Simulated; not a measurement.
# Cu2Au3: a trial structure relaxed, part 2 of 3

The task: take a trial cell of Cu2Au3 to zero force and stress.

DFT PBE, scalar-relativistic, plane waves, PAW. The steps go on from the part before.

**3. Coarse relaxation**

Input file input.yaml:

```yaml
crystal:
  lattice:
    - [4.41159485, 0.0, 0.0]
    - [0.0, 4.41159485, 0.0]
    - [0.0, 0.0, 4.41159485]
  atoms:
    - { symbol: Cu, position: [0.5, 0.5, 0.5] }
    - { symbol: Cu, position: [0.0, 0.0, 0.0] }
    - { symbol: Au, position: [0.5, 0.0, 0.0] }
    - { symbol: Au, position: [0.0, 0.5, 0.0] }
    - { symbol: Au, position: [0.0, 0.0, 0.5] }
basis:
  ecutwfc: 420
kpoints:
  mp_grid: { grid: [4, 4, 4] }
hamiltonian:
  xc: pbe
scf:
  occupations: { method: gaussian, width: 0.1 }
  lower_state_search: "off"
output:
  forces: true
  stress: true
  eigenvalues: true
relax:
  adjacent_minimum: "off"
  f_tol: 0.04
  max_steps: 70
  cell: { stress_tol: 0.4 }
```

On the command line:

```sh
$ dft run input.yaml --threads 1 --pin off --max-ram 2048MiB --backend cpu --events-out ev --progress --plain --runs-dir out
```

The log of the run:

```text
Warning: RAYON_NUM_THREADS=1 ignored (pool sized by the plan → 1); use --threads N
Engine: dft, aarch64-unknown-linux-gnu
Pseudopotentials: kind: paw
Pseudopotential: Cu, paw, valence charge 19, recommended cutoff 420 eV (normal), Cu.paw
Pseudopotential: Au, paw, valence charge 19, recommended cutoff 420 eV (normal), Au.paw
Functional definition: PBE
  parameter kappa = 0.804
  parameter beta = 0.06672455060314922
  exchange = pbe_x(kappa = kappa, mu = beta*pi^2/3)
  correlation = pbe_c(beta = beta)
Crystal: 5 atoms, lattice volume = 85.859 Å³
Basis set: ecut = 420 eV, 1743 PW (Γ), exchange–correlation on 60×60×60 points (8 copies of the dense FFT grid, shifted against one another)
Bands: 57, of which v1, the nominal top of the filled ones, is band 48 counted from 1 (47 counted from 0)
Symmetry: 48 space group operations
Space group: Pm-3m (ITA 221), of the structure as read, at distance tolerance 4.4e-5 Å
k-points: 10 of 64
Non-local potential: Cu, projectors of the file, l = 0: 3, l = 1: 2, l = 2: 3, l = 3: 1
Non-local potential: Au, projectors of the file, l = 0: 3, l = 1: 2, l = 2: 2, l = 3: 1
PAW form: soft (Blöchl's): semilocal exchange-correlation on the pseudo side does not see the compensation charge
PAW one-centre angular grid: Cu, 590 points (default); XC on 64 Gauss nodes
PAW one-centre angular grid: Au, 590 points (default); XC on 64 Gauss nodes
Initial density: superposition of atomic densities (neutral atoms: chi_scale 0, normalization atom), corrected by the library's trained network
Initial wavefunctions: pseudopotential atomic-orbital guess
Functional: x = pbe(κ = 0.804, μ = 0.2195149727645171), c = pbe(β = 0.06672455060314922)
SCF iter   1: F=—  HF=-52693.217685 eV  |F-HF|=—  |Δ(HF+E_count)|=         —  Δρ=1.00e-2  dr2=4.57e-2  ethr=1.77e-3  ⟨swp⟩=5.4  Hψ=2066  notcnv=0  defer=5
preconditioner: auto → Kerker (q_TF=auto, 2.775 Å⁻¹)  [metal: Δε(μ)=0.057 eV  Ē_g=9.579 eV  σ=0.100 eV  W_gap=0.31  n_scr=26 (ndim 8)  ℏωp=29.7 eV  f_vac=0.001  D(μ)=3.97/eV (n_scr^D=32)]
SCF iter   2: F=—  HF=-52693.212442 eV  |F-HF|=—  |Δ(HF+E_count)|=   5.24e-3  Δρ=3.45e-3  dr2=6.44e-3  ethr=4.81e-5  ⟨swp⟩=2.0  Hψ=991  notcnv=0  defer=9
SCF iter   3: F=—  HF=-52693.211310 eV  |F-HF|=—  |Δ(HF+E_count)|=   1.13e-3  Δρ=2.03e-3  dr2=2.40e-3  ethr=6.78e-6  ⟨swp⟩=1.7  Hψ=630  notcnv=0  defer=9
SCF iter   4: F=—  HF=-52693.210773 eV  |F-HF|=—  |Δ(HF+E_count)|=   5.37e-4  Δρ=5.01e-4  dr2=3.95e-4  ethr=2.53e-6  ⟨swp⟩=2.0  Hψ=768  notcnv=0  defer=9
SCF iter   5: F=—  HF=-52693.210747 eV  |F-HF|=—  |Δ(HF+E_count)|=   2.58e-5  Δρ=4.01e-4  dr2=2.04e-4  ethr=4.16e-7  ⟨swp⟩=2.1  Hψ=755  notcnv=0  defer=9
SCF iter   6: F=—  HF=-52693.210718 eV  |F-HF|=—  |Δ(HF+E_count)|=   2.88e-5  Δρ=1.57e-4  dr2=3.35e-5  ethr=2.14e-7  ⟨swp⟩=2.1  Hψ=949  notcnv=0  defer=9
SCF iter   7: F=—  HF=-52693.210565 eV  |F-HF|=—  |Δ(HF+E_count)|=   1.53e-4  Δρ=3.64e-5  dr2=1.28e-6  ethr=3.53e-8  ⟨swp⟩=2.0  Hψ=759  notcnv=0  defer=9
SCF iter   8: F=—  HF=-52693.210565 eV  |F-HF|=—  |Δ(HF+E_count)|=   1.26e-7  Δρ=1.08e-5  dr2=1.09e-7  ethr=1.34e-9  ⟨swp⟩=2.0  Hψ=999  notcnv=0  defer=9
SCF iter   9: F=-52693.210565 eV  HF=-52693.210565 eV  |F-HF|=2.82e-9  |Δ(HF+E_count)|=   2.90e-8  Δρ=3.43e-6  dr2=1.04e-8  ethr=1.05e-10  ⟨swp⟩=8.6  Hψ=2306  notcnv=0
SCF 1 converged in 9 iterations: F = -52693.210565 eV  dr2 = 1.04e-8
relax step   1: F+E_penalty+E_count = -52693.21056521 eV  Δ(F+E_penalty+E_count) = +0.000e0 eV  max|allowed force component| = 1.405e-28 eV/Å  Δτ_max = 0.0000 Å  P = +26.147 GPa  Ω = 85.859 Å³  (9 SCF iters, dr2 threshold 1.00e-7 eV, accepted)
Crystal: 5 atoms, lattice volume = 99.038 Å³
Basis set: ecut = 420 eV, 1935 PW (Γ), exchange–correlation on 60×60×60 points (8 copies of the dense FFT grid, shifted against one another)
Initial density: handed on by an earlier stage of this run
Initial wavefunctions: those handed on with the density
iter 1 solved again at ethr=4.93e-4 eV; its pass at ethr=3.10e-3 eV (dr2=4.69e-1 eV) is discarded
SCF iter   1: F=—  HF=-52694.501594 eV  |F-HF|=—  |Δ(HF+E_count)|=         —  Δρ=1.58e-2  dr2=4.72e-1  ethr=4.93e-4  ⟨swp⟩=1.8  Hψ=2960  notcnv=0
preconditioner: auto → Kerker (q_TF=auto, 2.709 Å⁻¹)  [metal: Δε(μ)=0.071 eV  Ē_g=8.677 eV  σ=0.100 eV  W_gap=0.35  n_scr=26 (ndim 8)  ℏωp=27.7 eV  f_vac=0.006  D(μ)=3.85/eV (n_scr^D=26)]
SCF iter   2: F=—  HF=-52694.431944 eV  |F-HF|=—  |Δ(HF+E_count)|=   6.96e-2  Δρ=8.34e-3  dr2=1.52e-1  ethr=4.93e-4  ⟨swp⟩=2.0  Hψ=633  notcnv=0
SCF iter   3: F=—  HF=-52694.405942 eV  |F-HF|=—  |Δ(HF+E_count)|=   2.60e-2  Δρ=5.37e-3  dr2=2.34e-2  ethr=1.60e-4  ⟨swp⟩=2.0  Hψ=918  notcnv=0  defer=11
SCF iter   4: F=—  HF=-52694.400803 eV  |F-HF|=—  |Δ(HF+E_count)|=   5.14e-3  Δρ=1.58e-3  dr2=2.90e-3  ethr=2.47e-5  ⟨swp⟩=2.0  Hψ=1019  notcnv=0  defer=11
SCF iter   5: F=—  HF=-52694.400726 eV  |F-HF|=—  |Δ(HF+E_count)|=   7.62e-5  Δρ=5.11e-4  dr2=4.51e-4  ethr=3.05e-6  ⟨swp⟩=2.9  Hψ=994  notcnv=0  defer=11
SCF iter   6: F=—  HF=-52694.400514 eV  |F-HF|=—  |Δ(HF+E_count)|=   2.12e-4  Δρ=3.85e-4  dr2=1.47e-4  ethr=4.75e-7  ⟨swp⟩=2.0  Hψ=928  notcnv=0  defer=11
SCF iter   7: F=—  HF=-52694.400498 eV  |F-HF|=—  |Δ(HF+E_count)|=   1.62e-5  Δρ=1.06e-4  dr2=1.36e-5  ethr=1.55e-7  ⟨swp⟩=2.0  Hψ=928  notcnv=0  defer=11
SCF iter   8: F=—  HF=-52694.400498 eV  |F-HF|=—  |Δ(HF+E_count)|=   2.52e-7  Δρ=2.50e-5  dr2=1.01e-6  ethr=1.43e-8  ⟨swp⟩=2.0  Hψ=807  notcnv=0  defer=11
SCF iter   9: F=-52694.400498 eV  HF=-52694.400498 eV  |F-HF|=5.69e-8  |Δ(HF+E_count)|=   2.28e-8  Δρ=9.95e-6  dr2=1.29e-7  ethr=5.26e-10  ⟨swp⟩=8.8  Hψ=2508  notcnv=0
SCF 2 converged in 9 iterations: F = -52694.400498 eV  dr2 = 1.29e-7
relax step   2: F+E_penalty+E_count = -52694.40049783 eV  Δ(F+E_penalty+E_count) = -1.190e0 eV  max|allowed force component| = 1.315e-29 eV/Å  Δτ_max = 0.0000 Å  P = +5.677 GPa  Ω = 99.038 Å³  energy of the carried Pulay correction = -5.821e-3 eV  (9 SCF iters, dr2 threshold 5.00e-7 eV, accepted)
Crystal: 5 atoms, lattice volume = 103.434 Å³
Basis set: ecut = 420 eV, 2007 PW (Γ), exchange–correlation on 60×60×60 points (8 copies of the dense FFT grid, shifted against one another)
iter 1 solved again at ethr=4.56e-5 eV; its pass at ethr=3.10e-3 eV (dr2=4.33e-2 eV) is discarded
SCF iter   1: F=—  HF=-52694.507779 eV  |F-HF|=—  |Δ(HF+E_count)|=         —  Δρ=4.60e-3  dr2=4.54e-2  ethr=4.56e-5  ⟨swp⟩=2.0  Hψ=2789  notcnv=0
preconditioner: auto → LDOS  [metal: Δε(μ)=0.069 eV  Ē_g=8.414 eV  σ=0.100 eV  W_gap=0.36  n_scr=32 (ndim 8)  ℏωp=27.1 eV  f_vac=0.011  D(μ)=4.36/eV (n_scr^D=32)  β→1.0]
SCF iter   2: F=—  HF=-52694.498685 eV  |F-HF|=—  |Δ(HF+E_count)|=   9.09e-3  Δρ=3.05e-3  dr2=7.42e-3  ethr=4.56e-5  ⟨swp⟩=2.0  Hψ=817  notcnv=0
SCF iter   3: F=—  HF=-52694.499089 eV  |F-HF|=—  |Δ(HF+E_count)|=   4.05e-4  Δρ=2.67e-3  dr2=4.52e-3  ethr=7.81e-6  ⟨swp⟩=2.0  Hψ=1017  notcnv=0
SCF iter   4: F=—  HF=-52694.498030 eV  |F-HF|=—  |Δ(HF+E_count)|=   1.06e-3  Δρ=8.72e-4  dr2=1.00e-3  ethr=4.76e-6  ⟨swp⟩=2.0  Hψ=991  notcnv=0
SCF iter   5: F=—  HF=-52694.497866 eV  |F-HF|=—  |Δ(HF+E_count)|=   1.65e-4  Δρ=3.98e-4  dr2=2.02e-4  ethr=1.05e-6  ⟨swp⟩=1.3  Hψ=636  notcnv=0
SCF iter   6: F=—  HF=-52694.497769 eV  |F-HF|=—  |Δ(HF+E_count)|=   9.68e-5  Δρ=2.19e-4  dr2=3.92e-5  ethr=2.13e-7  ⟨swp⟩=2.3  Hψ=782  notcnv=0
SCF iter   7: F=—  HF=-52694.497765 eV  |F-HF|=—  |Δ(HF+E_count)|=   4.33e-6  Δρ=7.17e-5  dr2=4.96e-6  ethr=4.13e-8  ⟨swp⟩=2.0  Hψ=714  notcnv=0
SCF iter   8: F=—  HF=-52694.497765 eV  |F-HF|=—  |Δ(HF+E_count)|=   3.55e-8  Δρ=5.29e-5  dr2=2.26e-6  ethr=5.22e-9  ⟨swp⟩=2.5  Hψ=792  notcnv=0
SCF iter   9: F=-52694.497764 eV  HF=-52694.497764 eV  |F-HF|=1.84e-7  |Δ(HF+E_count)|=   2.83e-7  Δρ=1.30e-5  dr2=1.94e-7  ethr=5.26e-10  ⟨swp⟩=4.6  Hψ=2518  notcnv=0
SCF 3 converged in 9 iterations: F = -52694.497764 eV  dr2 = 1.94e-7
relax step   3: F+E_penalty+E_count = -52694.49776410 eV  Δ(F+E_penalty+E_count) = -9.727e-2 eV  max|allowed force component| = 3.253e-29 eV/Å  Δτ_max = 0.0000 Å  P = +1.698 GPa  Ω = 103.434 Å³  energy of the carried Pulay correction = -7.584e-3 eV  (9 SCF iters, dr2 threshold 5.00e-7 eV, accepted)
Crystal: 5 atoms, lattice volume = 105.807 Å³
Basis set: ecut = 420 eV, 2103 PW (Γ), exchange–correlation on 60×60×60 points (8 copies of the dense FFT grid, shifted against one another)
iter 1 solved again at ethr=1.21e-5 eV; its pass at ethr=3.10e-3 eV (dr2=1.15e-2 eV) is discarded
SCF iter   1: F=—  HF=-52694.511031 eV  |F-HF|=—  |Δ(HF+E_count)|=         —  Δρ=2.35e-3  dr2=1.21e-2  ethr=1.21e-5  ⟨swp⟩=2.1  Hψ=2686  notcnv=0
preconditioner: auto → LDOS  [metal: Δε(μ)=0.076 eV  Ē_g=8.264 eV  σ=0.100 eV  W_gap=0.39  n_scr=32 (ndim 8)  ℏωp=26.8 eV  f_vac=0.018  D(μ)=4.30/eV (n_scr^D=32)  β→1.0]
SCF iter   2: F=—  HF=-52694.508569 eV  |F-HF|=—  |Δ(HF+E_count)|=   2.46e-3  Δρ=1.40e-3  dr2=1.64e-3  ethr=1.21e-5  ⟨swp⟩=2.0  Hψ=811  notcnv=0
SCF iter   3: F=—  HF=-52694.508670 eV  |F-HF|=—  |Δ(HF+E_count)|=   1.02e-4  Δρ=1.21e-3  dr2=1.02e-3  ethr=1.73e-6  ⟨swp⟩=2.1  Hψ=971  notcnv=0
SCF iter   4: F=—  HF=-52694.508437 eV  |F-HF|=—  |Δ(HF+E_count)|=   2.33e-4  Δρ=4.58e-4  dr2=2.56e-4  ethr=1.07e-6  ⟨swp⟩=2.0  Hψ=963  notcnv=0
SCF iter   5: F=—  HF=-52694.508398 eV  |F-HF|=—  |Δ(HF+E_count)|=   3.91e-5  Δρ=1.72e-4  dr2=3.87e-5  ethr=2.70e-7  ⟨swp⟩=2.0  Hψ=843  notcnv=0
SCF iter   6: F=—  HF=-52694.508393 eV  |F-HF|=—  |Δ(HF+E_count)|=   4.87e-6  Δρ=1.18e-4  dr2=1.11e-5  ethr=4.07e-8  ⟨swp⟩=2.2  Hψ=758  notcnv=0
SCF iter   7: F=—  HF=-52694.508392 eV  |F-HF|=—  |Δ(HF+E_count)|=   1.42e-6  Δρ=3.30e-5  dr2=1.00e-6  ethr=1.17e-8  ⟨swp⟩=2.0  Hψ=718  notcnv=0
SCF iter   8: F=—  HF=-52694.508392 eV  |F-HF|=—  |Δ(HF+E_count)|=   1.11e-7  Δρ=3.10e-5  dr2=7.61e-7  ethr=5.26e-10  ⟨swp⟩=5.2  Hψ=2200  notcnv=0
SCF iter   9: F=-52694.508392 eV  HF=-52694.508392 eV  |F-HF|=1.30e-8  |Δ(HF+E_count)|=   1.41e-7  Δρ=4.98e-6  dr2=2.20e-8  ethr=5.26e-10  ⟨swp⟩=3.0  Hψ=2035  notcnv=0
SCF 4 converged in 9 iterations: F = -52694.508392 eV  dr2 = 2.20e-8
relax step   4: F+E_penalty+E_count = -52694.50839191 eV  Δ(F+E_penalty+E_count) = -1.063e-2 eV  max|allowed force component| = 1.239e-29 eV/Å  Δτ_max = 0.0000 Å  P = -0.103 GPa  Ω = 105.807 Å³  energy of the carried Pulay correction = -8.502e-3 eV  (9 SCF iters, dr2 threshold 5.00e-7 eV, accepted)
Basis set: ecut = 420 eV, 2103 PW (Γ), exchange–correlation on 64×64×64 points (8 copies of the dense FFT grid, shifted against one another)
Initial wavefunctions: pseudopotential atomic-orbital guess (no wavefunctions were taken with the density)
iter 1 solved again at ethr=4.34e-7 eV; its pass at ethr=3.10e-3 eV (dr2=4.12e-4 eV) is discarded
SCF iter   1: F=—  HF=-52694.454719 eV  |F-HF|=—  |Δ(HF+E_count)|=         —  Δρ=2.72e-3  dr2=3.73e-4  ethr=4.34e-7  ⟨swp⟩=2.9  Hψ=3388  notcnv=0
preconditioner: auto → LDOS  [metal: Δε(μ)=0.075 eV  Ē_g=8.257 eV  σ=0.100 eV  W_gap=0.39  n_scr=32 (ndim 8)  ℏωp=26.8 eV  f_vac=0.019  D(μ)=4.47/eV (n_scr^D=32)  β→1.0]
SCF iter   2: F=—  HF=-52694.521906 eV  |F-HF|=—  |Δ(HF+E_count)|=   6.72e-2  Δρ=2.48e-3  dr2=4.14e-3  ethr=3.93e-7  ⟨swp⟩=2.0  Hψ=1046  notcnv=0  recentre
SCF iter   3: F=—  HF=-52694.510055 eV  |F-HF|=—  |Δ(HF+E_count)|=   1.19e-2  Δρ=1.19e-3  dr2=1.14e-4  ethr=3.93e-7  ⟨swp⟩=2.0  Hψ=1045  notcnv=0
SCF iter   4: F=—  HF=-52694.521106 eV  |F-HF|=—  |Δ(HF+E_count)|=   1.11e-2  Δρ=6.30e-4  dr2=3.10e-4  ethr=1.20e-7  ⟨swp⟩=2.0  Hψ=1035  notcnv=0
SCF iter   5: F=—  HF=-52694.521132 eV  |F-HF|=—  |Δ(HF+E_count)|=   2.60e-5  Δρ=2.03e-4  dr2=3.56e-5  ethr=1.20e-7  ⟨swp⟩=2.0  Hψ=963  notcnv=0
SCF iter   6: F=—  HF=-52694.521004 eV  |F-HF|=—  |Δ(HF+E_count)|=   1.28e-4  Δρ=1.00e-4  dr2=7.73e-6  ethr=3.74e-8  ⟨swp⟩=2.0  Hψ=787  notcnv=0
SCF iter   7: F=—  HF=-52694.520984 eV  |F-HF|=—  |Δ(HF+E_count)|=   1.99e-5  Δρ=2.12e-5  dr2=5.15e-7  ethr=8.14e-9  ⟨swp⟩=2.0  Hψ=674  notcnv=0
SCF iter   8: F=—  HF=-52694.520984 eV  |F-HF|=—  |Δ(HF+E_count)|=   3.39e-8  Δρ=4.09e-6  dr2=1.33e-8  ethr=5.42e-10  ⟨swp⟩=2.0  Hψ=775  notcnv=0
SCF iter   9: F=—  HF=-52694.520984 eV  |F-HF|=—  |Δ(HF+E_count)|=   1.99e-8  Δρ=1.82e-6  dr2=4.02e-9  ethr=3.37e-12  ⟨swp⟩=4.5  Hψ=1862  notcnv=0
SCF iter  10: F=-52694.520984 eV  HF=-52694.520984 eV  |F-HF|=2.11e-9  |Δ(HF+E_count)|=   2.42e-9  Δρ=1.38e-6  dr2=2.20e-9  ethr=3.37e-12  ⟨swp⟩=3.0  Hψ=1359  notcnv=0
SCF 5 converged in 10 iterations: F = -52694.520984 eV  dr2 = 2.20e-9
relax step   5: F+E_penalty+E_count = -52694.52098409 eV  Δ(F+E_penalty+E_count) = -1.259e-2 eV  max|allowed force component| = 1.070e-29 eV/Å  Δτ_max = 0.0000 Å  P = +0.128 GPa  Ω = 105.807 Å³  stress off target by 1.28e-1 GPa  SCF on the basis re-selected at this cell (its energy is not comparable with the rows above)  (10 SCF iters)
basis re-selected at this cell: Δ(F+E_penalty+E_count) = -1.259e-2 eV, ΔP = +0.231 GPa vs the last step (what re-selecting the basis moved, of the pressure what is left beyond the Pulay correction that the steps carried, after the strain that the cell walked since its last selection, with what the two solves' SCF thresholds leave and, on support functions, any second-order correction that the steps lacked; it is no measure of the basis error at this ecutwfc). The dense FFT grid was sized anew with the basis: this SCF ran on 32×32×32 points, the steps before it on 30×30×30, so part of this shift can come from that change (see relax.cell in the input reference). This SCF's stress stands 1.28e-1 GPa from its target on what of the cell is left free (relax.cell.stress_tol is 4.00e-1 GPa) and its largest allowed force component is 1.07e-29 eV/Å (relax.f_tol is 4.00e-2 eV/Å): within both
SCF converged after 10 iterations
Free energy (F): -52694.520984 eV
Harris-Foulkes:  -52694.520984 eV  (|F-HF|=2.11e-9)
Internal energy: -52694.498190 eV  (E = F + TS)
E sigma→0 (E₀):  -52694.509587 eV
Entropy (-TS):   -0.022794 eV (-4.559 meV/atom)
Fermi energy:    11.912609 eV
--- Per-component energies (eV) ---
  E_band       = -1937.502210
  E_kinetic    = 2412.328317
  E_local      = -17645.272230  (includes V_loc(G=0)·N_el)
  E_nonlocal   = 1021.943349
  E_hartree    = 7670.900480
  E_xc         = -855.859884
  E_vxc        = -1046.584913  (∫ρ·V_xc dr)
  E_paw        = -32463.618987  (= ΣΔE_a)
  E_vpaw       = -2021.721605  (= ΣTr[D̂ρ^β])
  E_aug_tail   = 0.004775  (compensation charges beyond the density's cutoff)
  E_ewald      = -12834.924010
  E_smearing   = -0.022794  (= −TS)
  E_closure    = 0.000000  (closes the sum)
  Σ components = -52694.520984   (vs F -52694.520984, Δ=0.00e0)
--- Forces (eV/Å), atoms counted from 1 ---
  atom   1  Cu    -0.00000000     0.00000000     0.00000000
  atom   2  Cu    -0.00000000    -0.00000000     0.00000000
  atom   3  Au    -0.00000000     0.00000000     0.00000000
  atom   4  Au    -0.00000000    -0.00000000     0.00000000
  atom   5  Au    -0.00000000    -0.00000000    -0.00000000
  max |Σ_I F_I| component: 1.99e-29 eV/Å
--- Stress (GPa, compression-positive) ---
        0.127981       0.000000       0.000000
        0.000000       0.127981       0.000000
        0.000000       0.000000       0.127981
  P = ⅓ Tr σ = 0.1280 GPa (1.280 kbar)
--- Band table (eV; the first three rows and the last of 10) ---
  k-point 0: bands = ["-100.3824", "-99.2068", "-92.7270", "-92.7261", "-92.7261", "-57.7762", "-57.7762", "-57.7762", "-56.6225", "-56.6225", "-56.6225", "-44.3675", "-44.3675", "-44.3675", "-44.0885", "-44.0885", "-44.0885", "-44.0864", "-44.0864", "-44.0864", "4.1574", "6.7853", "6.7853", "6.7944", "6.7944", "6.7944", "6.9800", "8.1024", "8.1024", "8.9974", "8.9974", "8.9974", "9.7442", "9.7442", "9.7442", "9.8700", "10.5633", "10.5633", "10.5766", "10.5766", "10.5766", "10.8172", "10.8172", "10.8172", "11.2303", "11.2303", "12.7068", "12.7068", "12.7068", "14.9819", "15.0967", "15.0967", "18.4456", "18.4456", "18.4456", "20.3187", "20.3187"]
  k-point 1: bands = ["-100.3824", "-99.2067", "-92.7269", "-92.7262", "-92.7261", "-57.7762", "-57.7762", "-57.7754", "-56.6224", "-56.6224", "-56.6224", "-44.3695", "-44.3674", "-44.3674", "-44.0888", "-44.0883", "-44.0883", "-44.0868", "-44.0868", "-44.0864", "4.5422", "6.8018", "6.8332", "6.9631", "7.0546", "7.0546", "7.3211", "8.1339", "8.3426", "8.9387", "8.9737", "8.9737", "9.1648", "9.1648", "9.6906", "9.7445", "10.1179", "10.4438", "10.4438", "10.5872", "10.5969", "10.6004", "10.6887", "10.6887", "10.8059", "10.8283", "11.1270", "13.7162", "13.7162", "14.6777", "15.1147", "18.0099", "18.0099", "18.0655", "18.2910", "19.0398", "20.3172"]
  k-point 2: bands = ["-100.3824", "-99.2068", "-92.7267", "-92.7265", "-92.7261", "-57.7762", "-57.7762", "-57.7747", "-56.6225", "-56.6224", "-56.6224", "-44.3715", "-44.3673", "-44.3673", "-44.0891", "-44.0878", "-44.0878", "-44.0875", "-44.0875", "-44.0865", "5.0221", "6.8168", "6.8740", "7.4991", "7.5357", "7.5357", "7.8397", "8.0704", "8.3238", "8.3238", "8.5804", "8.7335", "8.8780", "9.0553", "9.0553", "9.3591", "9.7448", "9.7529", "10.4181", "10.4181", "10.5567", "10.5567", "10.5989", "10.6467", "10.6591", "10.7935", "11.0070", "14.4089", "14.9996", "14.9996", "15.1384", "16.7928", "16.7928", "18.0049", "18.2450", "21.4200", "21.4200"]
  k-point 9: bands = ["-100.3823", "-99.2067", "-92.7265", "-92.7265", "-92.7265", "-57.7747", "-57.7747", "-57.7747", "-56.6224", "-56.6224", "-56.6224", "-44.3915", "-44.3614", "-44.3614", "-44.0973", "-44.0973", "-44.0973", "-44.0784", "-44.0784", "-44.0784", "6.6959", "6.6959", "6.6959", "7.6825", "8.4699", "8.4699", "8.4699", "8.5233", "8.5233", "8.5233", "9.1031", "9.1031", "9.1031", "9.1347", "9.1347", "9.2192", "9.2858", "9.2858", "9.7332", "9.7332", "9.7332", "10.5474", "10.5474", "10.5474", "10.7432", "10.7432", "12.2028", "12.2028", "12.2028", "12.8005", "12.8005", "12.8005", "13.7686", "24.1930", "24.1930", "24.1930", "25.0272"]
--- Relaxed structure (4 steps of the walk, 4 accepted, 1 SCFs on fresh bases) ---
  F+E_penalty+E_count = -52694.52098409 eV   max|allowed force component| = 1.070e-29 eV/Å   (the final SCF, on the basis selected at the relaxed cell)
  cell:  # Å, volume = 105.8070 Å³
    - [4.729749113392033, 9.007734844061134e-34, -8.9876730738071e-34]
    - [9.007734844061134e-34, 4.729749113392033, 0.0]
    - [-1.1555579666323415e-33, 0.0, 4.729749113392033]
  atoms:
    - { symbol: Cu, position: [0.5, 0.5, 0.5] }
    - { symbol: Cu, position: [5.457011608561784e-37, 1.5916283856417673e-37, 4.5475096730022194e-38] }
    - { symbol: Au, position: [0.5, 3.012725158359752e-37, -6.821264509999364e-38] }
    - { symbol: Au, position: [9.095019349989313e-38, 0.5, -5.229636124068357e-37] }
    - { symbol: Au, position: [-1.3642529014045947e-37, 7.389703216850156e-38, 0.5] }
```

Wall time 19 s (1 thread of Arm Neoverse V2, shared host); peak memory 0.39 GiB.

The steps of the relaxation:

```
step  E - E(step 1) (eV/cell)  largest force component (eV/Å)  pressure (GPa)  volume (Å³)
   1                   0.0000                          0.0000           26.15        85.86
   2                  -1.1899                          0.0000            5.68        99.04
   3                  -1.2872                          0.0000            1.70       103.43
   4                  -1.2978                          0.0000           -0.10       105.81
   5                  -1.3104                          0.0000            0.13       105.81
```

Step 1 is the start. Step 5 repeats the geometry before it on a plane-wave basis chosen anew for that cell, so its energy need not be comparable with the rows above.

|  | before | after | change |
| --- | --- | --- | --- |
| a (Å) | 4.412 | 4.730 | +7.2 % |
| b (Å) | 4.412 | 4.730 | +7.2 % |
| c (Å) | 4.412 | 4.730 | +7.2 % |
| volume (Å³/atom) | 17.17 | 21.16 | +23.2 % |
| shortest distance (Å) | 2.206 | 2.365 | +7.2 % |
| space group (0.01 Å) | Pm-3m | Pm-3m | same |

The run keeps the 48 symmetry operations of the start, so it could not have lowered the symmetry.

[end of part 2 of 3]
